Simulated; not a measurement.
# VCrB2: from a guess to a relaxed structure, part 2 of 2

Where does this trial cell of VCrB2 go when cell and atoms are let free?

DFT PBE, scalar-relativistic, plane waves, PAW. The steps go on from the part before.

## 4. Full relaxation

The end of the coarse run is made exact in the group found at a tolerance of 0.06 Å and reduced to its primitive cell.

Input file input.yaml:

```yaml
crystal:
  lattice:
    - [-1.9606996414, 1.9606996414, 2.3253287914]
    - [1.9606996414, -1.9606996414, 2.3253287914]
    - [1.9606996414, 1.9606996414, -2.3253287914]
  atoms:
    - { symbol: V, position: [0.5, 0.5, 0.0] }
    - { symbol: Cr, position: [0.0, 0.0, 0.0], spin: 0.48 }
    - { symbol: B, position: [0.75, 0.25, 0.5] }
    - { symbol: B, position: [0.25, 0.75, 0.5] }
basis:
  ecutwfc: 420
kpoints:
  mp_grid: { grid: [16, 16, 16] }
hamiltonian:
  xc: pbe
scf:
  occupations: { method: gaussian, width: 0.1 }
output:
  forces: true
  stress: true
  eigenvalues: true
  populations: true
magnetization:
  spin_polarized: true
relax:
  adjacent_minimum: "off"
  f_tol: 0.01
  max_steps: 80
  cell: { stress_tol: 0.05 }
```

The run is started by

```bash
$ dft run input.yaml --threads 1 --pin off --max-ram 2560MiB --backend cpu --events-out ev --progress --plain --runs-dir out
```

Standard output (excerpt; [...] marks lines left out):

```text
Warning: RAYON_NUM_THREADS=1 ignored (pool sized by the plan → 1); use --threads N
[...]
Pseudopotentials: kind: paw
Pseudopotential: V, paw, valence charge 13, recommended cutoff 420 eV (normal), V.paw
Pseudopotential: Cr, paw, valence charge 14, recommended cutoff 420 eV (normal), Cr.paw
Pseudopotential: B, paw, valence charge 3, recommended cutoff 420 eV (normal), B.paw
Functional definition: PBE
[...]
Crystal: 4 atoms, lattice volume = 35.757 Å³
Basis set: ecut = 420 eV, 699 PW (Γ), exchange–correlation on 50×50×50 points (8 copies of the dense FFT grid, shifted against one another)
Bands: 21, of which v1, the nominal top of the filled ones, is band 17 counted from 1 (16 counted from 0)
Symmetry: 16 space group operations
Space group: I4/mmm (ITA 139), of the structure as read, at distance tolerance 3.3e-5 Å
Magnetic group: BNS 139.531 (UNI 1191), of the structure as read, at distance tolerance 3.3e-5 Å
k-points: 349 of 4096
[...]
Starting moments: Σ|m| = 0.48 μB on 1 of 4 sites
[...]
WARN: the starting moments were not kept: the SCF closed with an absolute magnetisation of 4.4e-5 μB, where they sum to 0.48 μB in size (1 site). That is at most 0.1 of that sum. Measured as dr2_m measures the in/out step, that magnetisation stands 8.5e-10 eV from none, at or under the [...]
        0.000000       0.000000       0.024762
  P = ⅓ Tr σ = 0.0072 GPa (0.072 kbar)
--- Band table (eV; the first three rows and the last of 698) ---
[... band rows left out ...]
[...]
--- Relaxed structure (3 steps of the walk, 3 accepted, 1 SCFs on fresh bases) ---
  F+E_penalty+E_count = -6601.93797156 eV   max|allowed force component| = 1.084e-19 eV/Å   (the final SCF, on the basis selected at the relaxed cell)
  cell:  # Å, volume = 35.6701 Å³
    - [-1.9581755401140084, 1.9581755401140084, 2.3256299172549206]
    - [1.9581755401140084, -1.9581755401140084, 2.3256299172549206]
    - [1.9581755401140084, 1.9581755401140084, -2.3256299172549206]
  atoms:
    - { symbol: V, position: [0.5, 0.5, 1.0719082511884432e-35] }
    - { symbol: Cr, position: [5.590598677108439e-37, 5.921837901677063e-36, 6.480897769387906e-36] }
    - { symbol: B, position: [0.7500000000000001, 0.24999999999999997, 0.5000000000000001] }
    - { symbol: B, position: [0.24999999999999997, 0.7500000000000001, 0.5000000000000001] }
--- Löwdin populations: 4 sites ---
  site symbol       q [e]    m [muB]
     0      V     12.2553    -0.0000
     1     Cr     13.5563     0.0000
     2      B      3.5459    -0.0000
     3      B      3.5459    -0.0000
  spilling = 0.002929 (of n_electrons = 33.000000)
```

Run time: 3.6 min. Hardware: 1 thread of Intel Xeon at 2.70GHz, shared host; peak memory 0.75 GiB.

Step by step:

```
step  E - E(step 1) (eV/cell)  largest force component (eV/Å)  pressure (GPa)  volume (Å³)
   1                   0.0000                          0.0000           -0.61        35.76
   2                  -0.0003                          0.0000           -0.15        35.69
   3                  -0.0003                          0.0000            0.01        35.67
   4                  -0.0002                          0.0000            0.01        35.67
```

Step 1 is the start. Step 4 repeats the geometry before it on a plane-wave basis chosen anew for that cell, so its energy need not be comparable with the rows above.

Lengths and angles in the start's conventional setting:

|  | before | after | change |
| --- | --- | --- | --- |
| a (Å) | 3.921 | 3.916 | -0.1 % |
| b (Å) | 3.921 | 3.916 | -0.1 % |
| c (Å) | 4.651 | 4.651 | 0.0 % |
| volume (Å³/atom) | 8.94 | 8.92 | -0.2 % |
| shortest distance (Å) | 2.280 | 2.277 | -0.1 % |
| space group (0.01 Å) | I4/mmm | I4/mmm | same |

The run keeps the 16 symmetry operations of the start, so it could not have lowered the symmetry.

Per atom:

| atom | Löwdin electrons |
| --- | --- |
| V1 | 12.26 |
| Cr2 | 13.56 |
| B3 | 3.55 |
| B4 | 3.55 |

## 5. What came out

The summary covers parts 1 to 2. Changes of volume or cell count from the first structure of part 1.

```
                              quantity                                                                      value
symmetry at the end (tolerance 0.05 Å)                                               space group I4/mmm (No. 139)
                     conventional cell  a = 3.916 Å, b = 3.916 Å, c = 4.651 Å, α = 90.00°, β = 90.00°, γ = 90.00°
                                volume                                                               8.92 Å³/atom
              energy over the elements                                                              +0.01 eV/atom
                       gap on the mesh                                                               none (metal)
```

What this shows: The space group I4/mmm (No. 139) is kept, and the volume per atom shrinks by 17.4 % from the first guess. The formation energy of this structure is too near zero to say whether it is bound against the elements. No finished test with a distortion of lower symmetry is shown, so the end may be a saddle point. Other magnetic orders were not searched.
